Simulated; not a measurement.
# ZrB (Fm-3m): notebook

One crystal, ZrB, is run at these levels: PBE+D3(BJ), PBE+D4, PBEsol+D3(BJ), PBEsol+D4; tasks: relaxation of cell and atoms.

Program: an electronic-structure code. These are calculated values, not measurements. Logs are shortened: lines on timing, memory, paths and dates and some standing lists are left out, and cuts for length are marked.

## (1) Starting point

Symmetry: Fm-3m, No. 225, cubic system. The conventional cell has a = 4.650 Å, b = 4.650 Å, c = 4.650 Å, α = 90.00°, β = 90.00°, γ = 90.00°. Around Zr (site symmetry m-3m) lie 6 B at 2.33 Å. B (site symmetry m-3m) has 6 Zr at 2.33 Å as nearest neighbours.

## (2) Relaxation of cell and atoms, PBE+D3(BJ)

Input file input.yaml:

```yaml
crystal:
  lattice:
    - [0.0, 2.325, 2.325]
    - [2.325, 0.0, 2.325]
    - [2.325, 2.325, 0.0]
  atoms:
    - { symbol: Zr, position: [0.0, 0.0, 0.0] }
    - { symbol: B, position: [0.5, 0.5, 0.5] }
hamiltonian:
  xc: pbe
  pseudopotentials: { kind: paw }
  dispersion: d3bj
kpoints:
  mp_grid: { grid: [10, 10, 10] }
scf:
  occupations: { method: fermi_dirac, width: 0.05 }
output:
  forces: true
  stress: true
  eigenvalues: true
relax:
  f_tol: 0.01
  max_steps: 40
  cell: { stress_tol: 0.05 }
```

Potentials or basis: built-in PAW.

Command:

```console
dft run input.yaml --threads 2 --pin off --max-ram 5632MiB --backend cpu --events-out ev --progress --plain --runs-dir out
```

Output:

```text
Warning: RAYON_NUM_THREADS=2 ignored (pool sized by the plan → 2); use --threads N
Engine: dft, x86_64-unknown-linux-gnu
Pseudopotentials: kind: paw
Pseudopotential: Zr, paw, valence charge 12, recommended cutoff 420 eV (normal), Zr.paw
Pseudopotential: B, paw, valence charge 3, recommended cutoff 420 eV (normal), B.paw
Functional definition: PBE
  parameter kappa = 0.804
  parameter beta = 0.06672455060314922
  exchange = pbe_x(kappa = kappa, mu = beta*pi^2/3)
  correlation = pbe_c(beta = beta)
Crystal: 2 atoms, lattice volume = 25.136 Å³
Basis set: ecut = 420 eV, 531 PW (Γ), exchange–correlation on 48×48×48 points (8 copies of the dense FFT grid, shifted against one another)
Bands: 12, of which v1, the nominal top of the filled ones, is band 8 counted from 1 (7 counted from 0)
Symmetry: 48 space group operations
Space group: Fm-3m (ITA 225), of the structure as read, at distance tolerance 2.9e-5 Å
k-points: 47 of 1000
Non-local potential: Zr, projectors of the file, l = 0: 3, l = 1: 2, l = 2: 2, l = 3: 2
Non-local potential: B, projectors of the file, l = 0: 2, l = 1: 2, l = 2: 1
PAW form: soft (Blöchl's): semilocal exchange-correlation on the pseudo side does not see the compensation charge
PAW one-centre angular grid: Zr, 590 points (default); XC on 64 Gauss nodes
PAW one-centre angular grid: B, 110 points (default); XC on 64 Gauss nodes
Initial density: superposition of atomic densities (neutral atoms: chi_scale 0, normalization atom), corrected by the library's trained network
Initial wavefunctions: pseudopotential atomic-orbital guess
Functional: x = pbe(κ = 0.804, μ = 0.2195149727645171), c = pbe(β = 0.06672455060314922)
SCF iter   1: F=—  HF=-4341.025491 eV  |F-HF|=—  |Δ(HF+E_count)|=         —  Δρ=3.35e-3  dr2=2.66e-3  ethr=1.77e-3  ⟨swp⟩=5.1  Hψ=2836  notcnv=0
preconditioner: auto → none  [metal: Δε(μ)=0.072 eV  Ē_g=18.345 eV  σ=0.050 eV  W_gap=0.34  n_scr=8 (ndim 8)  ℏωp=26.7 eV  f_vac=0.000  D(μ)=1.05/eV (n_scr^D=14)  sad-step TF]
SCF iter   2: F=—  HF=-4341.025057 eV  |F-HF|=—  |Δ(HF+E_count)|=   4.34e-4  Δρ=2.14e-3  dr2=1.05e-3  ethr=1.77e-5  ⟨swp⟩=1.9  Hψ=1111  notcnv=0
SCF iter   3: F=—  HF=-4341.024889 eV  |F-HF|=—  |Δ(HF+E_count)|=   1.68e-4  Δρ=3.92e-4  dr2=4.10e-5  ethr=6.98e-6  ⟨swp⟩=2.0  Hψ=761  notcnv=0
SCF iter   4: F=—  HF=-4341.024881 eV  |F-HF|=—  |Δ(HF+E_count)|=   8.35e-6  Δρ=1.47e-4  dr2=3.36e-6  ethr=2.74e-7  ⟨swp⟩=2.0  Hψ=696  notcnv=0
SCF iter   5: F=—  HF=-4341.024880 eV  |F-HF|=—  |Δ(HF+E_count)|=   1.04e-6  Δρ=5.68e-5  dr2=8.36e-7  ethr=2.24e-8  ⟨swp⟩=2.0  Hψ=896  notcnv=0
SCF iter   6: F=-4341.024879 eV  HF=-4341.024879 eV  |F-HF|=4.18e-8  |Δ(HF+E_count)|=   2.03e-7  Δρ=1.38e-5  dr2=5.34e-8  ethr=6.67e-10  ⟨swp⟩=3.4  Hψ=2078  notcnv=0
SCF 1 converged in 6 iterations: F = -4341.024879 eV  dr2 = 5.34e-8
relax step   1: F+E_penalty+E_count = -4341.02487930 eV  Δ(F+E_penalty+E_count) = +0.000e0 eV  max|allowed force component| = 2.252e-30 eV/Å  Δτ_max = 0.0000 Å  P = +28.616 GPa  Ω = 25.136 Å³  (6 SCF iters, dr2 threshold 1.00e-7 eV, accepted)
[... 14 lines left out ...]
relax step   2: F+E_penalty+E_count = -4341.30475038 eV  Δ(F+E_penalty+E_count) = -2.799e-1 eV  max|allowed force component| = 1.183e-30 eV/Å  Δτ_max = 0.0000 Å  P = -1.847 GPa  Ω = 28.994 Å³  energy of the carried Pulay correction = -2.261e-3 eV  (6 SCF iters, dr2 threshold 2.00e-7 eV, accepted)
[... 19 lines left out ...]
relax step   6: F+E_penalty+E_count = -4341.31006560 eV  Δ(F+E_penalty+E_count) = +3.357e-6 eV  max|allowed force component| = 1.265e-30 eV/Å  Δτ_max = 0.0000 Å  P = +0.000 GPa  Ω = 28.692 Å³  energy of the carried Pulay correction = -1.104e-5 eV  (7 SCF iters, dr2 threshold 3.61e-8 eV, accepted)
[... 15 lines left out ...]
relax step   7: F+E_penalty+E_count = -4341.31006560 eV  Δ(F+E_penalty+E_count) = +0.000e0 eV  max|allowed force component| = 1.052e-30 eV/Å  Δτ_max = 0.0000 Å  P = +0.001 GPa  Ω = 28.692 Å³  stress off target by 5.82e-4 GPa  SCF on the basis re-selected at this cell (its energy is not comparable with the rows above)  (7 SCF iters)
basis re-selected at this cell: Δ(F+E_penalty+E_count) = +0.000e0 eV, ΔP = +0.000 GPa vs the last step (what re-selecting the basis moved, of the pressure what is left beyond the Pulay correction that the steps carried, after the strain that the cell walked since its last selection, with what the two solves' SCF thresholds leave and, on support functions, any second-order correction that the steps lacked; it is no measure of the basis error at this ecutwfc). This SCF's stress stands 5.82e-4 GPa from its target on what of the cell is left free (relax.cell.stress_tol is 5.00e-2 GPa) and its largest allowed force component is 1.05e-30 eV/Å (relax.f_tol is 1.00e-2 eV/Å): within both
SCF converged after 7 iterations
Free energy (F): -4341.310066 eV
Harris-Foulkes:  -4341.310066 eV  (|F-HF|=0.00e0)
Internal energy: -4341.298256 eV  (E = F + TS)
E sigma→0 (E₀):  -4341.304161 eV
Entropy (-TS):   -0.011810 eV (-5.905 meV/atom)
Fermi energy:    12.545336 eV
--- Per-component energies (eV) ---
  E_band       = -76.080229
  E_kinetic    = 380.282618
  E_local      = -625.222842  (includes V_loc(G=0)·N_el)
  E_nonlocal   = 91.792846
  E_hartree    = 194.689184
  E_xc         = -194.164473
  E_vxc        = -229.577367  (∫ρ·V_xc dr)
  E_paw        = -3032.363958  (= ΣΔE_a)
  E_vpaw       = -82.733902  (= ΣTr[D̂ρ^β])
  E_aug_tail   = 0.000024  (compensation charges beyond the density's cutoff)
  E_ewald      = -1155.526218
  E_disp       = -0.785438  (pairwise vdW)
  E_smearing   = -0.011810  (= −TS)
  E_closure    = 0.000000  (closes the sum)
  Σ components = -4341.310066   (vs F -4341.310066, Δ=0.00e0)
--- Forces (eV/Å), atoms counted from 1 ---
  atom   1  Zr    -0.00000000     0.00000000     0.00000000
  atom   2  B      0.00000000     0.00000000     0.00000000
  max |Σ_I F_I| component: 1.64e-30 eV/Å
--- Stress (GPa, compression-positive) ---
        0.000582      -0.000000      -0.000000
       -0.000000       0.000582      -0.000000
       -0.000000      -0.000000       0.000582
  P = ⅓ Tr σ = 0.0006 GPa (0.006 kbar)
--- Band table (eV; the first three rows and the last of 47) ---
  k-point 0: bands = ["-34.7960", "-12.6157", "-12.6157", "-12.6157", "4.4561", "14.3325", "14.3325", "14.3325", "15.7864", "15.7864", "16.0427", "16.0427"]
  k-point 1: bands = ["-34.7898", "-12.6757", "-12.6217", "-12.6217", "4.6854", "13.6370", "14.0488", "14.0488", "14.8989", "14.8989", "16.3413", "17.6708"]
  k-point 2: bands = ["-34.7734", "-12.8295", "-12.6373", "-12.6373", "5.3298", "12.3589", "12.9663", "12.9663", "15.3395", "15.3395", "16.7251", "19.6239"]
  k-point 46: bands = ["-34.7080", "-13.0412", "-12.9400", "-12.8304", "7.0772", "11.4831", "11.5513", "11.8813", "16.4522", "17.6981", "18.4805", "19.4637"]
--- Relaxed structure (5 steps of the walk, 5 accepted, 2 SCFs on fresh bases) ---
  F+E_penalty+E_count = -4341.31006560 eV   max|allowed force component| = 1.052e-30 eV/Å   (the final SCF, on the basis selected at the relaxed cell)
  cell:  # Å, volume = 28.6918 Å³
    - [2.241963694474059e-33, 2.4298294790763375, 2.4298294790763375]
    - [2.4298294790763375, 5.783247257336494e-33, 2.4298294790763375]
    - [2.4298294790763375, 2.4298294790763375, 3.1846075205597434e-33]
  atoms:
    - { symbol: Zr, position: [8.628718388834782e-36, -2.2434667810965432e-35, -5.1772310333024804e-36] }
    - { symbol: B, position: [0.5, 0.5, 0.5] }
```

Run time: 3.5 s. Hardware: 2 threads of Intel Xeon Platinum 8488C (Sapphire Rapids), shared host; peak memory 0.38 GiB.

Results:

```yaml
Free_energy: -4341.3101 eV
Relaxed_volume: 14.35 Å³/atom
Relaxed_cell: a = 3.436 Å, b = 3.436 Å, c = 3.436 Å, α = 60.00°, β = 60.00°, γ = 60.00°
Space_group_after_relaxing_to_0.05_Å: Fm-3m (No. 225)
Energy_gained_by_relaxing: 142.6 meV/atom
Ionic_steps: 7
Pressure_after_relaxing: 0.0 GPa
Band_gap_on_the_k_mesh: none (metal or under the smearing width)
```

The path:
```
step  energy change (eV)  largest force (eV/Å)  volume (Å³)
   1              0.0000                0.0000        25.14
   2             -0.2799                0.0000        28.99
   3             -0.2818                0.0000        28.73
   4             -0.2819                0.0000        28.67
   5             -0.2852                0.0000        28.67
   6             -0.2852                0.0000        28.69
   7             -0.2852                0.0000        28.69
```

Final structure:
```cif
data_structure
_symmetry_space_group_name_H-M 'P 1'
_symmetry_Int_Tables_number 1
_cell_length_a 3.4363
_cell_length_b 3.4363
_cell_length_c 3.4363
_cell_angle_alpha 60.000
_cell_angle_beta 60.000
_cell_angle_gamma 60.000
_cell_volume 28.69
loop_
_atom_site_label
_atom_site_type_symbol
_atom_site_fract_x
_atom_site_fract_y
_atom_site_fract_z
_atom_site_occupancy
Zr1 Zr 0.00000 0.00000 0.00000 1
B1 B 0.50000 0.50000 0.50000 1
```

Caveat: the plane-wave basis is chosen anew once the cell has moved, so the energies of steps on either side of that aren't comparable; the volume moved by +14 % from the deposited cell, more than functionals usually miss; pairwise dispersion overbinds metals, which lowers pressure and volume. Zero-point motion and thermal expansion aren't in these numbers.

## (3) Relaxation of cell and atoms, PBE+D4

input.yaml: that of step 2 with these lines changed.

```diff
@@ -11,3 +11,3 @@
   pseudopotentials: { kind: paw }
-  dispersion: d3bj
+  dispersion: d4
 kpoints:
```

Potentials or basis: built-in PAW.

Command:

```console
dft run input.yaml --threads 2 --pin off --max-ram 5632MiB --backend cpu --events-out ev --progress --plain --runs-dir out
```

It took 4.1 s on 2 threads of Intel Xeon Platinum 8488C (Sapphire Rapids), shared host; peak memory 0.38 GiB.

It converged, with:

```
Free energy                            : -4341.0747 eV
Relaxed volume                         : 14.44 Å³/atom
Relaxed cell                           : a = 3.444 Å, b = 3.444 Å, c = 3.444 Å, α = 60.00°, β = 60.00°, γ = 60.00°
Space group after relaxing (to 0.05 Å) : Fm-3m (No. 225)
Energy gained by relaxing              : 156.8 meV/atom
Ionic steps                            : 7
Pressure after relaxing                : 0.0 GPa
Band gap on the k mesh                 : none (metal or under the smearing width)
```

The path:
| step | energy change (eV) | largest force (eV/Å) | volume (Å³) |
| --- | --- | --- | --- |
| 1 | 0.0000 | 0.0000 | 25.14 |
| 2 | -0.3096 | 0.0000 | 28.99 |
| 3 | -0.3100 | 0.0000 | 28.88 |
| 4 | -0.3100 | 0.0000 | 28.85 |
| 5 | -0.3135 | 0.0000 | 28.85 |
| 6 | -0.3135 | 0.0000 | 28.88 |
| 7 | -0.3135 | 0.0000 | 28.88 |

Final structure:
```yaml
crystal:
  lattice:
    - [0.00000, 2.43502, 2.43502]
    - [2.43502, 0.00000, 2.43502]
    - [2.43502, 2.43502, 0.00000]
  atoms:
    - { symbol: Zr, position: [0.00000, 0.00000, 0.00000] }
    - { symbol: B, position: [0.50000, 0.50000, 0.50000] }
```

Levels at points of the mesh, in eV from the Fermi level:
```
             k point  band 4  band 5  band 6  band 7  band 8  band 9  band 10  band 11  band 12
  (0.00, 0.00, 0.00)  -25.19   -8.08    1.78    1.78    1.78    3.22     3.22     3.48     3.48
 (0.00, 0.00, -0.50)  -25.25   -4.12   -3.84   -1.18   -1.18    4.94     4.94     6.25     7.60
(0.00, -0.50, -0.50)  -25.40   -6.14   -0.80   -0.73    2.11    2.11     4.67     5.88     5.88
```

Caveat: the plane-wave basis is chosen anew once the cell has moved, so the energies of steps on either side of that aren't comparable; the volume moved by +15 % from the deposited cell, more than functionals usually miss; pairwise dispersion overbinds metals, which lowers pressure and volume. Zero-point motion and thermal expansion aren't in these numbers.

## (4) Relaxation of cell and atoms, PBEsol+D3(BJ)

input.yaml: that of step 3 with these lines changed.

```diff
@@ -9,5 +9,5 @@
 hamiltonian:
-  xc: pbe
+  xc: pbesol
   pseudopotentials: { kind: paw }
-  dispersion: d4
+  dispersion: d3bj
 kpoints:
@@ -20,2 +20,6 @@
   eigenvalues: true
+  write_density: true
+  write_potential: true
+  elf: true
+  volumetric_format: npy
 relax:
```

Command:

```console
dft run input.yaml --threads 2 --pin off --max-ram 5632MiB --backend cpu --events-out ev --progress --plain --runs-dir out
```

Wall time 3.7 s (2 threads of Intel Xeon Platinum 8488C (Sapphire Rapids), shared host); peak memory 0.38 GiB.

Results (log left out):

| Property | Result |
| --- | --- |
| Free energy | -4282.9008 eV |
| Relaxed volume | 13.99 Å³/atom |
| Relaxed cell | a = 3.407 Å, b = 3.407 Å, c = 3.407 Å, α = 60.00°, β = 60.00°, γ = 60.00° |
| Space group after relaxing (to 0.05 Å) | Fm-3m (No. 225) |
| Energy gained by relaxing | 95.0 meV/atom |
| Ionic steps | 7 |
| Pressure after relaxing | 0.0 GPa |
| Band gap on the k mesh | none (metal or under the smearing width) |

Step by step:
| step | energy change (eV) | largest force (eV/Å) | volume (Å³) |
| --- | --- | --- | --- |
| 1 | 0.0000 | 0.0000 | 25.14 |
| 2 | -0.1669 | 0.0000 | 28.99 |
| 3 | -0.1871 | 0.0000 | 28.11 |
| 4 | -0.1876 | 0.0000 | 27.96 |
| 5 | -0.1899 | 0.0000 | 27.96 |
| 6 | -0.1899 | 0.0000 | 27.97 |
| 7 | -0.1899 | 0.0000 | 27.97 |

Final structure:
```cif
data_structure
_symmetry_space_group_name_H-M 'P 1'
_symmetry_Int_Tables_number 1
_cell_length_a 3.4074
_cell_length_b 3.4074
_cell_length_c 3.4074
_cell_angle_alpha 60.000
_cell_angle_beta 60.000
_cell_angle_gamma 60.000
_cell_volume 27.97
loop_
_atom_site_label
_atom_site_type_symbol
_atom_site_fract_x
_atom_site_fract_y
_atom_site_fract_z
_atom_site_occupancy
Zr1 Zr 0.00000 0.00000 0.00000 1
B1 B 0.50000 0.50000 0.50000 1
```

Levels at points of the mesh, in eV from the Fermi level:
| k point | band 4 | band 5 | band 6 | band 7 | band 8 | band 9 | band 10 | band 11 | band 12 |
| --- | --- | --- | --- | --- | --- | --- | --- | --- | --- |
| (0.00, 0.00, 0.00) | -24.95 | -8.13 | 1.79 | 1.79 | 1.79 | 3.33 | 3.33 | 3.59 | 3.59 |
| (0.00, 0.00, -0.50) | -25.02 | -3.96 | -3.94 | -1.22 | -1.22 | 5.12 | 5.12 | 6.50 | 7.73 |
| (0.00, -0.50, -0.50) | -25.18 | -6.18 | -0.90 | -0.64 | 2.23 | 2.23 | 4.87 | 6.12 | 6.12 |

Caveat: the plane-wave basis is chosen anew once the cell has moved, so the energies of steps on either side of that aren't comparable; the volume moved by +11 % from the deposited cell, more than functionals usually miss; pairwise dispersion overbinds metals, which lowers pressure and volume; the PAW data sets come from PBE, with cores solved anew for the run's functional, which leaves a small shift of forces and pressure.

## (5) Relaxation of cell and atoms, PBEsol+D4

input.yaml: that of step 4 with these lines changed.

```diff
@@ -11,3 +11,3 @@
   pseudopotentials: { kind: paw }
-  dispersion: d3bj
+  dispersion: d4
 kpoints:
@@ -20,6 +20,2 @@
   eigenvalues: true
-  write_density: true
-  write_potential: true
-  elf: true
-  volumetric_format: npy
 relax:
```

Command:

```console
dft run input.yaml --threads 2 --pin off --max-ram 5632MiB --backend cpu --events-out ev --progress --plain --runs-dir out
```

Run time: 4.3 s. Hardware: 2 threads of Intel Xeon Platinum 8488C (Sapphire Rapids), shared host; peak memory 0.38 GiB.

The run converged. Its results:

* Free energy: -4282.4272 eV
* Relaxed volume: 14.20 Å³/atom
* Relaxed cell: a = 3.424 Å, b = 3.424 Å, c = 3.424 Å, α = 60.00°, β = 60.00°, γ = 60.00°
* Space group after relaxing (to 0.05 Å): Fm-3m (No. 225)
* Energy gained by relaxing: 122.8 meV/atom
* Ionic steps: 7
* Pressure after relaxing: 0.0 GPa
* Band gap on the k mesh: none (metal or under the smearing width)

Step by step:
```
step  energy change (eV)  largest force (eV/Å)  volume (Å³)
   1              0.0000                0.0000        25.14
   2             -0.2355                0.0000        28.99
   3             -0.2426                0.0000        28.48
   4             -0.2428                0.0000        28.38
   5             -0.2455                0.0000        28.38
   6             -0.2455                0.0000        28.40
   7             -0.2456                0.0000        28.40
```

Final structure:
```cif
data_structure
_symmetry_space_group_name_H-M 'P 1'
_symmetry_Int_Tables_number 1
_cell_length_a 3.4245
_cell_length_b 3.4245
_cell_length_c 3.4245
_cell_angle_alpha 60.000
_cell_angle_beta 60.000
_cell_angle_gamma 60.000
_cell_volume 28.40
loop_
_atom_site_label
_atom_site_type_symbol
_atom_site_fract_x
_atom_site_fract_y
_atom_site_fract_z
_atom_site_occupancy
Zr1 Zr 0.00000 0.00000 0.00000 1
B1 B 0.50000 0.50000 0.50000 1
```

Levels at points of the mesh, in eV from the Fermi level:
```csv
k point,band 5,band 6,band 7,band 8,band 9,band 10,band 11,band 12
"(0.00, 0.00, 0.00)",-8.10,1.77,1.77,1.77,3.28,3.28,3.56,3.56
"(0.00, 0.00, -0.50)",-4.00,-3.90,-1.20,-1.20,5.03,5.03,6.38,7.66
"(0.00, -0.50, -0.50)",-6.15,-0.87,-0.68,2.18,2.18,4.78,6.01,6.01
```

Caveat: the plane-wave basis is chosen anew once the cell has moved, so the energies of steps on either side of that aren't comparable; the volume moved by +13 % from the deposited cell, more than functionals usually miss; pairwise dispersion overbinds metals, which lowers pressure and volume; the PAW data sets come from PBE, with cores solved anew for the run's functional, which leaves a small shift of forces and pressure.

## (6) The runs side by side

```csv
level,gap on the mesh (eV),pressure (GPa),relaxed volume (Å³/atom)
PBE+D3(BJ),none,0.0,14.35
PBE+D4,none,0.0,14.44
PBEsol+D3(BJ),none,0.0,13.99
PBEsol+D4,none,0.0,14.20
```

Alike in all rows: task relaxation of cell and atoms; potentials or basis built-in PAW; no spin polarisation; cell relaxed; k mesh 10 × 10 × 10; cutoff (eV) 420; smearing fermi-dirac 0.05 eV.

Caveats: the plane-wave basis is chosen anew once the cell has moved, so the energies of steps on either side of that aren't comparable; pairwise dispersion overbinds metals, which lowers pressure and volume; the PAW data sets come from PBE, with cores solved anew for the run's functional, which leaves a small shift of forces and pressure (some runs); the volume moved by +14 % from the deposited cell, more than functionals usually miss (some runs); the volume moved by +15 % from the deposited cell, more than functionals usually miss (some runs); the volume moved by +11 % from the deposited cell, more than functionals usually miss (some runs); the volume moved by +13 % from the deposited cell, more than functionals usually miss (some runs).

Absolute energies hang on the potentials; compare differences alone.
